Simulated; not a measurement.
# BaCa3: one candidate structure

Where does BaCa3 go from the start given, A15 type (Pm-3n, No. 223)?

Computed with an electronic-structure code (DFT PBE, scalar-relativistic, plane waves, PAW, unless a step's input says otherwise).

### 1 Starting point

It takes space group Pm-3n (No. 223, cubic). Conventional cell: a = 7.356 Å, b = 7.356 Å, c = 7.356 Å, α = 90.00°, β = 90.00°, γ = 90.00°. Ba (site symmetry m-3) is surrounded by 12 Ca at 4.11 Å. Ca (site symmetry -4m2) is surrounded by 2 Ca at 3.68 Å and 4 Ba at 4.11 Å.

Structure file:

```cif
data_structure
_symmetry_space_group_name_H-M 'Pm-3n'
_symmetry_Int_Tables_number 223
_cell_length_a 7.3559
_cell_length_b 7.3559
_cell_length_c 7.3559
_cell_angle_alpha 90.000
_cell_angle_beta 90.000
_cell_angle_gamma 90.000
_cell_volume 398.02
loop_
_atom_site_label
_atom_site_type_symbol
_atom_site_symmetry_multiplicity
_atom_site_Wyckoff_symbol
_atom_site_fract_x
_atom_site_fract_y
_atom_site_fract_z
_atom_site_occupancy
Ba1 Ba 2 a 0.00000 0.00000 0.00000 1
Ca1 Ca 6 c 0.00000 0.50000 0.25000 1
```

### 2 Probe: one point at the start

input.yaml reads:

```yaml
crystal:
  lattice:
    - [7.3559061373, 0.0, 0.0]
    - [0.0, 7.3559061373, 0.0]
    - [0.0, 0.0, 7.3559061373]
  atoms:
    - { symbol: Ba, position: [0.0, 0.0, 0.0] }
    - { symbol: Ba, position: [0.5, 0.5, 0.5] }
    - { symbol: Ca, position: [0.0, 0.5, 0.25] }
    - { symbol: Ca, position: [0.0, 0.5, 0.75] }
    - { symbol: Ca, position: [0.25, 0.0, 0.5] }
    - { symbol: Ca, position: [0.75, 0.0, 0.5] }
    - { symbol: Ca, position: [0.5, 0.75, 0.0] }
    - { symbol: Ca, position: [0.5, 0.25, 0.0] }
basis:
  ecutwfc: 420
kpoints:
  mp_grid: { grid: [4, 4, 4] }
hamiltonian:
  xc: pbe
scf:
  occupations: { method: gaussian, width: 0.1 }
  lower_state_search: "off"
output:
  forces: true
  stress: true
  eigenvalues: true
```

Run with:

```sh
$ dft run input.yaml --threads 1 --pin off --max-ram 2560MiB --backend cpu --events-out ev --progress --plain --runs-dir out
```

The log of the run, shortened:

```text
Warning: RAYON_NUM_THREADS=1 ignored (pool sized by the plan → 1); use --threads N
[...]
Pseudopotentials: kind: paw
Pseudopotential: Ba, paw, valence charge 10, recommended cutoff 420 eV (normal), Ba.paw
Pseudopotential: Ca, paw, valence charge 10, recommended cutoff 420 eV (normal), Ca.paw
Functional definition: PBE
[...]
Crystal: 8 atoms, lattice volume = 398.023 Å³
Basis set: ecut = 420 eV, 7809 PW (Γ), exchange–correlation on 100×100×100 points (8 copies of the dense FFT grid, shifted against one another)
Bands: 48, of which v1, the nominal top of the filled ones, is band 40 counted from 1 (39 counted from 0)
Symmetry: 48 space group operations
Space group: Pm-3n (ITA 223), of the structure as read, at distance tolerance 7.4e-5 Å
k-points: 10 of 64
[...]
SCF iter   1: F=—  HF=-22799.725197 eV  |F-HF|=—  |Δ(HF+E_count)|=         —  Δρ=1.65e-3  dr2=2.51e-2  ethr=1.77e-3  ⟨swp⟩=13.0  Hψ=2529  notcnv=0
[...]
SCF iter   6: F=-22799.730428 eV  HF=-22799.730428 eV  |F-HF|=4.11e-9  |Δ(HF+E_count)|=   1.19e-7  Δρ=2.99e-6  dr2=5.07e-8  ethr=1.25e-10  ⟨swp⟩=12.2  Hψ=2434  notcnv=0
[...]
SCF converged after 6 iterations
Free energy (F): -22799.730428 eV
[...]
E sigma→0 (E₀):  -22799.718008 eV
Entropy (-TS):   -0.024841 eV (-3.105 meV/atom)
Fermi energy:    4.931671 eV
[...]
--- Forces (eV/Å), atoms counted from 1 ---
  atom   1  Ba     0.00000000     0.00000000     0.00000000
  atom   2  Ba     0.00000000     0.00000000     0.00000000
  atom   3  Ca     0.00000000    -0.00000000    -0.00000000
  atom   4  Ca     0.00000000    -0.00000000    -0.00000000
  atom   5  Ca    -0.00000000    -0.00000000     0.00000000
  atom   6  Ca    -0.00000000     0.00000000     0.00000000
  atom   7  Ca     0.00000000     0.00000000     0.00000000
  atom   8  Ca    -0.00000000     0.00000000    -0.00000000
[...]
--- Stress (GPa, compression-positive) ---
       -0.598899       0.000000       0.000000
        0.000000      -0.598899       0.000000
        0.000000       0.000000      -0.598899
  P = ⅓ Tr σ = -0.5989 GPa (-5.989 kbar)
--- Band table (eV; the first three rows and the last of 10) ---
[...]
```

It took 14 s on 1 thread of AMD EPYC 7R43 (Zen 3), shared host; peak memory 0.6 GiB.

From the probe: pressure -0.6 GPa, largest force 0.00 eV/Å, gap on this mesh none (metal). The gap decides the next run's mesh: 6×6×6 points.

### 3 Full relaxation

Edit input.yaml of step 2 so:

```diff
@@ -17,3 +17,3 @@
 kpoints:
-  mp_grid: { grid: [4, 4, 4] }
+  mp_grid: { grid: [6, 6, 6] }
 hamiltonian:
@@ -22,3 +22,2 @@
   occupations: { method: gaussian, width: 0.1 }
-  lower_state_search: "off"
 output:
@@ -27 +26,6 @@
   eigenvalues: true
+relax:
+  adjacent_minimum: "off"
+  f_tol: 0.01
+  max_steps: 80
+  cell: { stress_tol: 0.05 }
```

Run with:

```sh
$ dft run input.yaml --threads 1 --pin off --max-ram 2560MiB --backend cpu --events-out ev --progress --plain --runs-dir out
```

The log of the run:

```text
Warning: RAYON_NUM_THREADS=1 ignored (pool sized by the plan → 1); use --threads N
Engine: dft, x86_64-unknown-linux-gnu
[... 4 set-up lines as earlier in the session ...]
  parameter kappa = 0.804
  parameter beta = 0.06672455060314922
  exchange = pbe_x(kappa = kappa, mu = beta*pi^2/3)
  correlation = pbe_c(beta = beta)
Crystal: 8 atoms, lattice volume = 398.023 Å³
Basis set: ecut = 420 eV, 7809 PW (Γ), exchange–correlation on 100×100×100 points (8 copies of the dense FFT grid, shifted against one another)
Bands: 48, of which v1, the nominal top of the filled ones, is band 40 counted from 1 (39 counted from 0)
[... 2 set-up lines as earlier in the session ...]
k-points: 20 of 216
Non-local potential: Ba, projectors of the file, l = 0: 3, l = 1: 2, l = 2: 2, l = 3: 2
Non-local potential: Ca, projectors of the file, l = 0: 3, l = 1: 2, l = 2: 2
PAW form: soft (Blöchl's): semilocal exchange-correlation on the pseudo side does not see the compensation charge
PAW one-centre angular grid: Ba, 194 points (default); XC on 64 Gauss nodes
PAW one-centre angular grid: Ca, 110 points (default); XC on 64 Gauss nodes
Initial density: superposition of atomic densities (neutral atoms: chi_scale 0, normalization atom), corrected by the library's trained network
Initial wavefunctions: pseudopotential atomic-orbital guess
Functional: x = pbe(κ = 0.804, μ = 0.2195149727645171), c = pbe(β = 0.06672455060314922)
SCF iter   1: F=—  HF=-22799.683974 eV  |F-HF|=—  |Δ(HF+E_count)|=         —  Δρ=1.62e-3  dr2=2.52e-2  ethr=1.77e-3  ⟨swp⟩=12.7  Hψ=5078  notcnv=0
preconditioner: auto → Kerker (q_TF=auto, 2.088 Å⁻¹)  [metal: Δε(μ)=0.013 eV  Ē_g=1.756 eV  σ=0.100 eV  W_gap=0.07  n_scr=56 (ndim 8)  ℏωp=7.4 eV  f_vac=0.000  D(μ)=10.19/eV (n_scr^D=80)]
SCF iter   2: F=—  HF=-22799.693106 eV  |F-HF|=—  |Δ(HF+E_count)|=   9.13e-3  Δρ=1.05e-3  dr2=1.15e-2  ethr=3.14e-5  ⟨swp⟩=2.2  Hψ=1252  notcnv=0  defer=1
SCF iter   3: F=—  HF=-22799.691086 eV  |F-HF|=—  |Δ(HF+E_count)|=   2.02e-3  Δρ=2.21e-4  dr2=3.86e-4  ethr=1.43e-5  ⟨swp⟩=2.0  Hψ=1108  notcnv=0  defer=1
SCF iter   4: F=—  HF=-22799.691094 eV  |F-HF|=—  |Δ(HF+E_count)|=   8.31e-6  Δρ=5.92e-5  dr2=1.18e-5  ethr=4.82e-7  ⟨swp⟩=3.0  Hψ=1713  notcnv=0  defer=1
SCF iter   5: F=—  HF=-22799.690358 eV  |F-HF|=—  |Δ(HF+E_count)|=   7.36e-4  Δρ=1.34e-5  dr2=1.11e-6  ethr=1.48e-8  ⟨swp⟩=2.0  Hψ=1762  notcnv=0  defer=1
SCF iter   6: F=-22799.690359 eV  HF=-22799.690359 eV  |F-HF|=1.27e-8  |Δ(HF+E_count)|=   3.75e-7  Δρ=2.88e-6  dr2=5.03e-8  ethr=1.25e-10  ⟨swp⟩=9.7  Hψ=4589  notcnv=0
SCF 1 converged in 6 iterations: F = -22799.690359 eV  dr2 = 5.03e-8
relax step   1: F+E_penalty+E_count = -22799.69035880 eV  Δ(F+E_penalty+E_count) = +0.000e0 eV  max|allowed force component| = 6.939e-18 eV/Å  Δτ_max = 0.0000 Å  P = -0.627 GPa  Ω = 398.023 Å³  (6 SCF iters, dr2 threshold 1.00e-7 eV, accepted)
Crystal: 8 atoms, lattice volume = 389.896 Å³
Basis set: ecut = 420 eV, 7689 PW (Γ), exchange–correlation on 100×100×100 points (8 copies of the dense FFT grid, shifted against one another)
Initial density: handed on by an earlier stage of this run
Initial wavefunctions: those handed on with the density
iter 1 solved again at ethr=2.70e-7 eV; its pass at ethr=3.10e-3 eV (dr2=2.16e-4 eV) is discarded
SCF iter   1: F=—  HF=-22799.716241 eV  |F-HF|=—  |Δ(HF+E_count)|=         —  Δρ=2.43e-4  dr2=2.31e-4  ethr=2.70e-7  ⟨swp⟩=3.5  Hψ=5698  notcnv=0
preconditioner: auto → Kerker (q_TF=auto, 2.095 Å⁻¹)  [metal: Δε(μ)=0.017 eV  Ē_g=1.760 eV  σ=0.100 eV  W_gap=0.10  n_scr=56 (ndim 8)  ℏωp=7.5 eV  f_vac=0.000  D(μ)=10.10/eV (n_scr^D=80)]
SCF iter   2: F=—  HF=-22799.716198 eV  |F-HF|=—  |Δ(HF+E_count)|=   4.32e-5  Δρ=1.58e-4  dr2=1.03e-4  ethr=2.70e-7  ⟨swp⟩=1.0  Hψ=960  notcnv=0
SCF iter   3: F=—  HF=-22799.716230 eV  |F-HF|=—  |Δ(HF+E_count)|=   3.19e-5  Δρ=2.28e-5  dr2=4.15e-6  ethr=1.29e-7  ⟨swp⟩=3.0  Hψ=1691  notcnv=0
SCF iter   4: F=-22799.716230 eV  HF=-22799.716230 eV  |F-HF|=9.75e-8  |Δ(HF+E_count)|=   4.08e-7  Δρ=5.56e-6  dr2=2.55e-7  ethr=1.00e-9  ⟨swp⟩=8.0  Hψ=4069  notcnv=0
SCF 2 converged in 4 iterations: F = -22799.716230 eV  dr2 = 2.55e-7
relax step   2: F+E_penalty+E_count = -22799.71623018 eV  Δ(F+E_penalty+E_count) = -2.587e-2 eV  max|allowed force component| = 9.794e-18 eV/Å  Δτ_max = 0.0000 Å  P = -0.380 GPa  Ω = 389.896 Å³  energy of the carried Pulay correction = +2.431e-4 eV  (4 SCF iters, dr2 threshold 8.00e-7 eV, accepted)
Crystal: 8 atoms, lattice volume = 378.055 Å³
Basis set: ecut = 420 eV, 7249 PW (Γ), exchange–correlation on 100×100×100 points (8 copies of the dense FFT grid, shifted against one another)
iter 1 solved again at ethr=5.71e-7 eV; its pass at ethr=3.10e-3 eV (dr2=4.57e-4 eV) is discarded
SCF iter   1: F=—  HF=-22799.730603 eV  |F-HF|=—  |Δ(HF+E_count)|=         —  Δρ=3.75e-4  dr2=5.19e-4  ethr=5.71e-7  ⟨swp⟩=3.3  Hψ=5621  notcnv=0
preconditioner: auto → Kerker (q_TF=auto, 2.106 Å⁻¹)  [metal: Δε(μ)=0.015 eV  Ē_g=1.774 eV  σ=0.100 eV  W_gap=0.09  n_scr=56 (ndim 8)  ℏωp=7.6 eV  f_vac=0.000  D(μ)=9.90/eV (n_scr^D=80)]
SCF iter   2: F=—  HF=-22799.730676 eV  |F-HF|=—  |Δ(HF+E_count)|=   7.26e-5  Δρ=2.42e-4  dr2=2.30e-4  ethr=5.71e-7  ⟨swp⟩=1.0  Hψ=960  notcnv=0
SCF iter   3: F=—  HF=-22799.730070 eV  |F-HF|=—  |Δ(HF+E_count)|=   6.06e-4  Δρ=3.57e-5  dr2=9.65e-6  ethr=2.87e-7  ⟨swp⟩=3.0  Hψ=1706  notcnv=0
SCF iter   4: F=—  HF=-22799.730071 eV  |F-HF|=—  |Δ(HF+E_count)|=   9.67e-7  Δρ=8.36e-6  dr2=5.99e-7  ethr=1.21e-8  ⟨swp⟩=2.0  Hψ=1158  notcnv=0
SCF iter   5: F=-22799.730071 eV  HF=-22799.730071 eV  |F-HF|=5.89e-10  |Δ(HF+E_count)|=   6.63e-8  Δρ=2.19e-6  dr2=2.66e-8  ethr=4.50e-10  ⟨swp⟩=7.1  Hψ=3757  notcnv=0
SCF 3 converged in 5 iterations: F = -22799.730071 eV  dr2 = 2.66e-8
relax step   3: F+E_penalty+E_count = -22799.73007064 eV  Δ(F+E_penalty+E_count) = -1.384e-2 eV  max|allowed force component| = 1.388e-17 eV/Å  Δτ_max = 0.0000 Å  P = +0.024 GPa  Ω = 378.055 Å³  energy of the carried Pulay correction = +6.064e-4 eV  (5 SCF iters, dr2 threshold 3.60e-7 eV, accepted)
Initial wavefunctions: pseudopotential atomic-orbital guess (no wavefunctions were taken with the density)
iter 1 solved again at ethr=4.70e-8 eV; its pass at ethr=3.10e-3 eV (dr2=3.76e-5 eV) is discarded
SCF iter   1: F=—  HF=-22799.730160 eV  |F-HF|=—  |Δ(HF+E_count)|=         —  Δρ=4.22e-5  dr2=8.96e-7  ethr=4.70e-8  ⟨swp⟩=6.2  Hψ=8432  notcnv=0
preconditioner: auto → Kerker (q_TF=auto, 2.106 Å⁻¹)  [metal: Δε(μ)=0.015 eV  Ē_g=1.775 eV  σ=0.100 eV  W_gap=0.08  n_scr=56 (ndim 8)  ℏωp=7.6 eV  f_vac=0.000  D(μ)=9.89/eV (n_scr^D=80)]
SCF iter   2: F=—  HF=-22799.729482 eV  |F-HF|=—  |Δ(HF+E_count)|=   6.78e-4  Δρ=2.16e-5  dr2=2.31e-7  ethr=1.12e-9  ⟨swp⟩=2.1  Hψ=1720  notcnv=0
SCF iter   3: F=—  HF=-22799.729482 eV  |F-HF|=—  |Δ(HF+E_count)|=   1.68e-7  Δρ=8.26e-7  dr2=3.29e-9  ethr=2.88e-10  ⟨swp⟩=2.9  Hψ=1693  notcnv=0
SCF iter   4: F=—  HF=-22799.729482 eV  |F-HF|=—  |Δ(HF+E_count)|=  1.13e-10  Δρ=2.56e-7  dr2=7.47e-10  ethr=4.11e-12  ⟨swp⟩=2.0  Hψ=1083  notcnv=0
SCF iter   5: F=-22799.729482 eV  HF=-22799.729482 eV  |F-HF|=7.28e-12  |Δ(HF+E_count)|=  1.35e-10  Δρ=7.20e-8  dr2=2.13e-11  ethr=1.00e-12  ⟨swp⟩=4.6  Hψ=3526  notcnv=0
SCF 4 converged in 5 iterations: F = -22799.729482 eV  dr2 = 2.13e-11
relax step   4: F+E_penalty+E_count = -22799.72948204 eV  Δ(F+E_penalty+E_count) = +5.886e-4 eV  max|allowed force component| = 1.805e-17 eV/Å  Δτ_max = 0.0000 Å  P = +0.024 GPa  Ω = 378.055 Å³  stress off target by 2.36e-2 GPa  SCF on the basis re-selected at this cell (its energy is not comparable with the rows above)  (5 SCF iters)
basis re-selected at this cell: Δ(F+E_penalty+E_count) = +5.886e-4 eV, ΔP = -0.000 GPa vs the last step (what re-selecting the basis moved, of the pressure what is left beyond the Pulay correction that the steps carried, after the strain that the cell walked since its last selection, with what the two solves' SCF thresholds leave and, on support functions, any second-order correction that the steps lacked; it is no measure of the basis error at this ecutwfc). This SCF's stress stands 2.36e-2 GPa from its target on what of the cell is left free (relax.cell.stress_tol is 5.00e-2 GPa) and its largest allowed force component is 1.81e-17 eV/Å (relax.f_tol is 1.00e-2 eV/Å): within both
SCF converged after 5 iterations
Free energy (F): -22799.729482 eV
Harris-Foulkes:  -22799.729482 eV  (|F-HF|=7.28e-12)
Internal energy: -22799.680029 eV  (E = F + TS)
E sigma→0 (E₀):  -22799.704756 eV
Entropy (-TS):   -0.049453 eV (-6.182 meV/atom)
Fermi energy:    5.257804 eV
--- Per-component energies (eV) ---
  E_band       = -1220.184958
  E_kinetic    = 1985.258866
  E_local      = -5921.638800  (includes V_loc(G=0)·N_el)
  E_nonlocal   = 496.314556
  E_hartree    = 1980.791869
  E_xc         = -1148.289127
  E_vxc        = -1283.384322  (∫ρ·V_xc dr)
  E_paw        = -15601.093938  (= ΣΔE_a)
  E_vpaw       = -458.318837  (= ΣTr[D̂ρ^β])
  E_aug_tail   = -0.000039  (compensation charges beyond the density's cutoff)
  E_ewald      = -4591.023416
  E_smearing   = -0.049453  (= −TS)
  E_closure    = -0.000000  (closes the sum)
  Σ components = -22799.729482   (vs F -22799.729482, Δ=0.00e0)
--- Forces (eV/Å), atoms counted from 1 ---
  atom   1  Ba    -0.00000000     0.00000000     0.00000000
  atom   2  Ba     0.00000000    -0.00000000     0.00000000
  atom   3  Ca     0.00000000    -0.00000000     0.00000000
  atom   4  Ca     0.00000000     0.00000000    -0.00000000
  atom   5  Ca     0.00000000     0.00000000     0.00000000
  atom   6  Ca    -0.00000000    -0.00000000    -0.00000000
  atom   7  Ca    -0.00000000    -0.00000000     0.00000000
  atom   8  Ca     0.00000000    -0.00000000    -0.00000000
  max |Σ_I F_I| component: 3.61e-18 eV/Å
--- Stress (GPa, compression-positive) ---
        0.023558       0.000000       0.000000
        0.000000       0.023558       0.000000
        0.000000       0.000000       0.023558
  P = ⅓ Tr σ = 0.0236 GPa (0.236 kbar)
--- Band table (eV; the first three rows and the last of 20) ---
  k-point 0: bands = ["-36.9733", "-36.9711", "-36.9711", "-36.9594", "-36.9594", "-36.9594", "-23.3099", "-23.3098", "-18.0553", "-18.0553", "-18.0451", "-17.9533", "-17.9533", "-17.9533", "-17.9302", "-17.9302", "-17.9302", "-17.9282", "-17.9282", "-17.9282", "-17.9216", "-17.9216", "-17.9216", "-17.8970", "-17.8970", "-17.8970", "-8.5463", "-8.5463", "-8.5463", "-8.5385", "-8.5385", "-8.5385", "1.6107", "3.7491", "3.7491", "4.8567", "4.8967", "4.8967", "4.8967", "5.3450", "5.3450", "5.3450", "5.6339", "5.6339", "5.7260", "5.7260", "5.7260", "6.3527"]
  k-point 1: bands = ["-36.9730", "-36.9712", "-36.9705", "-36.9602", "-36.9594", "-36.9594", "-23.3100", "-23.3098", "-18.0550", "-18.0513", "-18.0395", "-17.9529", "-17.9529", "-17.9515", "-17.9320", "-17.9320", "-17.9316", "-17.9278", "-17.9262", "-17.9262", "-17.9222", "-17.9222", "-17.9221", "-17.9075", "-17.8970", "-17.8970", "-8.5466", "-8.5456", "-8.5456", "-8.5399", "-8.5389", "-8.5389", "1.7129", "3.5439", "3.8327", "4.5710", "4.8710", "4.8710", "5.1916", "5.1916", "5.3118", "5.3860", "5.4373", "5.6516", "5.9333", "5.9333", "5.9365", "6.0633"]
  k-point 2: bands = ["-36.9724", "-36.9715", "-36.9685", "-36.9625", "-36.9594", "-36.9594", "-23.3100", "-23.3099", "-18.0540", "-18.0511", "-18.0132", "-17.9521", "-17.9521", "-17.9468", "-17.9378", "-17.9337", "-17.9334", "-17.9334", "-17.9266", "-17.9250", "-17.9250", "-17.9233", "-17.9228", "-17.9228", "-17.8971", "-17.8971", "-8.5469", "-8.5440", "-8.5440", "-8.5431", "-8.5400", "-8.5400", "2.0091", "3.0248", "4.0666", "4.5906", "4.8147", "4.8147", "5.0280", "5.0343", "5.0343", "5.5077", "5.5298", "5.8618", "5.9226", "5.9719", "6.0419", "6.1860"]
  k-point 19: bands = ["-36.9656", "-36.9656", "-36.9656", "-36.9656", "-36.9656", "-36.9656", "-23.3101", "-23.3101", "-17.9764", "-17.9764", "-17.9764", "-17.9764", "-17.9764", "-17.9764", "-17.9458", "-17.9458", "-17.9320", "-17.9320", "-17.9320", "-17.9320", "-17.9320", "-17.9320", "-17.9267", "-17.9267", "-17.9267", "-17.9267", "-8.5445", "-8.5445", "-8.5445", "-8.5445", "-8.5445", "-8.5445", "3.7538", "3.7538", "3.7538", "3.7538", "3.7538", "3.7538", "4.2511", "4.2511", "5.8677", "5.8677", "5.8677", "5.8677", "6.2898", "6.2898", "6.2898", "6.2898"]
--- Relaxed structure (3 steps of the walk, 3 accepted, 1 SCFs on fresh bases) ---
  F+E_penalty+E_count = -22799.72948204 eV   max|allowed force component| = 1.805e-17 eV/Å   (the final SCF, on the basis selected at the relaxed cell)
  cell:  # Å, volume = 378.0550 Å³
    - [7.230777176497884, 4.01235405080674e-35, 8.9876730738071e-34]
    - [4.01235405080674e-35, 7.230777176497884, -1.2839532962581572e-34]
    - [1.0271626370065257e-33, -1.2839532962581572e-34, 7.230777176497884]
  atoms:
    - { symbol: Ba, position: [-6.136427277488945e-37, 1.9500202237353665e-35, 1.9091107085521074e-36] }
    - { symbol: Ba, position: [0.5, 0.5, 0.5] }
    - { symbol: Ca, position: [1.4113782738224506e-35, 0.5, 0.25] }
    - { symbol: Ca, position: [2.2841145977319848e-35, 0.5, 0.7500000000000001] }
    - { symbol: Ca, position: [0.25, 2.877302567889247e-35, 0.5] }
    - { symbol: Ca, position: [0.7500000000000001, -3.231851699477496e-35, 0.5] }
    - { symbol: Ca, position: [0.5, 0.7500000000000001, 1.2818314757421292e-35] }
    - { symbol: Ca, position: [0.5, 0.25, 1.909110708552114e-36] }
```

Run time: 2.3 min. Hardware: 1 thread of AMD EPYC 7R43 (Zen 3), shared host; peak memory 0.72 GiB.

Step by step:

| step | E - E(step 1) (eV/cell) | largest force component (eV/Å) | pressure (GPa) | volume (Å³) |
| --- | --- | --- | --- | --- |
| 1 | 0.0000 | 0.0000 | -0.63 | 398.02 |
| 2 | -0.0259 | 0.0000 | -0.38 | 389.90 |
| 3 | -0.0397 | 0.0000 | 0.02 | 378.05 |
| 4 | -0.0391 | 0.0000 | 0.02 | 378.05 |

Step 1 is the start. Step 4 repeats the geometry before it on a plane-wave basis chosen anew for that cell, so its energy need not be comparable with the rows above.

|  | before | after | change |
| --- | --- | --- | --- |
| a (Å) | 7.356 | 7.231 | -1.7 % |
| b (Å) | 7.356 | 7.231 | -1.7 % |
| c (Å) | 7.356 | 7.231 | -1.7 % |
| volume (Å³/atom) | 49.75 | 47.26 | -5.0 % |
| shortest distance (Å) | 3.678 | 3.615 | -1.7 % |
| space group (0.01 Å) | Pm-3n | Pm-3n | same |

The run keeps the 48 symmetry operations of the start, so it could not have lowered the symmetry.

### 4 A further run, with the input changed

Edit input.yaml of step 3 so:

```diff
@@ -2,5 +2,5 @@
   lattice:
-    - [7.3559061373, 0.0, 0.0]
-    - [0.0, 7.3559061373, 0.0]
-    - [0.0, 0.0, 7.3559061373]
+    - [7.2307771765, 0.0, 0.0]
+    - [0.0, 7.2307771765, 0.0]
+    - [0.0, 0.0, 7.2307771765]
   atoms:
@@ -19,13 +19,9 @@
 hamiltonian:
-  xc: pbe
+  xc: PBE-sol
 scf:
   occupations: { method: gaussian, width: 0.1 }
+  max_iter: 50
 output:
   forces: true
+  eigenvalues: true
   stress: true
-  eigenvalues: true
-relax:
-  adjacent_minimum: "off"
-  f_tol: 0.01
-  max_steps: 80
-  cell: { stress_tol: 0.05 }
```

Run with:

```sh
$ dft run input.yaml --threads 1 --pin off --max-ram 2560MiB --backend cpu --events-out ev --progress --plain --runs-dir out
```

The log of the run:

```text
Error: YAML parse error: error: line 20 column 7: hamiltonian.xc: unknown variant `PBE-sol`, expected one of `lda`, `lda-pw`, `pw92`, `pbe`, `pbesol`, `rpbe`, `revpbe`, `blyp`, `pbe0`, `revpbe0`, `b3lyp`, `b3lyp5`, `hse06`, `wpbeh`, `hiss`, `lc_wpbe`, `cam_b3lyp`, `hf`, `r2scan`, `r2scanh`, `r2scan0`, `r2scan50`
  --> <input>:20:7
   |
18 |   mp_grid: { grid: [6, 6, 6] }
19 | hamiltonian:
20 |   xc: PBE-sol
   |       ^ hamiltonian.xc: unknown variant `PBE-sol`, expected one of `lda`, `lda-pw`, `pw92`, `pbe`, `pbesol`, `rpbe`, `revpbe`, `blyp`, `pbe0`, `revpbe0`, `b3lyp`, `b3lyp5`, `hse06`, `wpbeh`, `hiss`, `lc_wpbe`, `cam_b3lyp`, `hf`, `r2scan`, `r2scanh`, `r2scan0`, `r2scan50`
21 | scf:
22 |   occupations: { method: gaussian, width: 0.1 }
   |
```

It took 0.06 s on 1 thread of AMD EPYC 7R43 (Zen 3), shared host; peak memory 0.028 GiB.

### 5 What went wrong

Nothing was computed: the input was turned down at the start. Its message: «line 20 column 7: hamiltonian.xc: unknown variant `PBE-sol`, expected one of `lda`, `lda-pw`, `pw92`, `pbe`, `pbesol`, `rpbe`, `revpbe`, `blyp`, ...»

In the input, hamiltonian.xc is PBE-sol. The functional or method isn't one that the program knows by that name.

Any name on the list would pass the check; a listed functional of a like name need not be the same functional.

### 6 Results

Formation energies count from the elements, computed with the same settings in runs not shown here.

```
                          quantity                                                                      value
                              cell  a = 7.231 Å, b = 7.231 Å, c = 7.231 Å, α = 90.00°, β = 90.00°, γ = 90.00°
                       space group                                                            Pm-3n (No. 223)
                            volume                                                              47.26 Å³/atom
                   gap on the mesh                                                               none (metal)
formation energy from the elements                                                             +0.067 eV/atom
```

The space group stayed Pm-3n, and from the first guess the volume went from 49.75 to 47.26 Å³/atom. The formation energy of +0.07 eV/atom is positive, so the elements lie lower than this structure; another structure of the compound can lie lower.
